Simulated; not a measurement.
# BIr6: a trial structure relaxed

Aim: relax a trial structure of BIr6 and see where it ends.

Program: an electronic-structure code. Level of theory: DFT PBE, scalar-relativistic, plane waves, PAW. These are calculated values, not measurements.

**1. The starting structure**

The structure is cubic, space group Pm-3m (No. 221). Conventional cell: a = 4.465 Å, b = 4.465 Å, c = 4.465 Å, α = 90.00°, β = 90.00°, γ = 90.00°. Around B (site symmetry m-3m) lie 24 Ir at 3.29 Å. Ir (site symmetry 4mm) has 5 Ir at 1.82 to 1.87 Å as nearest neighbours.

Structure file:

```cif
data_structure
_symmetry_space_group_name_H-M 'P 1'
_symmetry_Int_Tables_number 1
_cell_length_a 4.4655
_cell_length_b 4.4655
_cell_length_c 4.4655
_cell_angle_alpha 90.000
_cell_angle_beta 90.000
_cell_angle_gamma 90.000
_cell_volume 89.04
loop_
_atom_site_label
_atom_site_type_symbol
_atom_site_fract_x
_atom_site_fract_y
_atom_site_fract_z
_atom_site_occupancy
B1 B 0.00000 0.00000 0.00000 1
Ir1 Ir 0.20430 0.50000 0.50000 1
Ir2 Ir 0.50000 0.20430 0.50000 1
Ir3 Ir 0.79570 0.50000 0.50000 1
Ir4 Ir 0.50000 0.79570 0.50000 1
Ir5 Ir 0.50000 0.50000 0.20430 1
Ir6 Ir 0.50000 0.50000 0.79570 1
```

The cell is invented: species swapped into a database cell of EuB6 (Pm-3m, No. 221), with B on the Eu sites and Ir on the B sites. The dimensions are guesses.

**2. A first look at the guess**

input.yaml

```yaml
crystal:
  lattice:
    - [4.46548435, 0.0, 0.0]
    - [0.0, 4.46548435, 0.0]
    - [0.0, 0.0, 4.46548435]
  atoms:
    - { symbol: B, position: [0.0, 0.0, 0.0] }
    - { symbol: Ir, position: [0.2043, 0.5, 0.5] }
    - { symbol: Ir, position: [0.5, 0.2043, 0.5] }
    - { symbol: Ir, position: [0.7957, 0.5, 0.5] }
    - { symbol: Ir, position: [0.5, 0.7957, 0.5] }
    - { symbol: Ir, position: [0.5, 0.5, 0.2043] }
    - { symbol: Ir, position: [0.5, 0.5, 0.7957] }
basis:
  ecutwfc: 420
kpoints:
  mp_grid: { grid: [4, 4, 4] }
hamiltonian:
  xc: pbe
scf:
  occupations: { method: gaussian, width: 0.1 }
  lower_state_search: "off"
output:
  forces: true
  stress: true
  eigenvalues: true
```

Command:

```sh
dft run input.yaml --threads 1 --pin off --max-ram 2048MiB --backend cpu --events-out ev --progress --plain --runs-dir out
```

What it wrote, cut to the lines that bear on the results:

```text
[...]
SCF converged after 8 iterations
Free energy (F): -71635.072162 eV
[...]
E sigma→0 (E₀):  -71635.058094 eV
Entropy (-TS):   -0.028135 eV (-4.019 meV/atom)
Fermi energy:    26.723813 eV
[...]
--- Forces (eV/Å), atoms counted from 1 ---
  atom   1  B      0.00000000     0.00000000    -0.00000000
  atom   2  Ir   -63.56270104     0.00000000     0.00000000
  atom   3  Ir    -0.00000000   -63.56270104     0.00000000
  atom   4  Ir    63.56270104    -0.00000000     0.00000000
  atom   5  Ir     0.00000000    63.56270104     0.00000000
  atom   6  Ir     0.00000000     0.00000000   -63.56270104
  atom   7  Ir     0.00000000     0.00000000    63.56270104
[...]
--- Stress (GPa, compression-positive) ---
      662.687802      -0.000000       0.000000
       -0.000000     662.687802       0.000000
        0.000000       0.000000     662.687802
  P = ⅓ Tr σ = 662.6878 GPa (6626.878 kbar)
--- Band table (eV; the first three rows and the last of 10) ---
[...]
```

It took 4.3 s on 1 thread of Intel Xeon Platinum 8488C (Sapphire Rapids), shared host; peak memory 0.41 GiB.

From the probe: pressure 662.7 GPa, largest force 63.56 eV/Å, gap on this mesh none (metal). A cheap, loose relaxation comes first.

(Continued in part 2 of 4.)
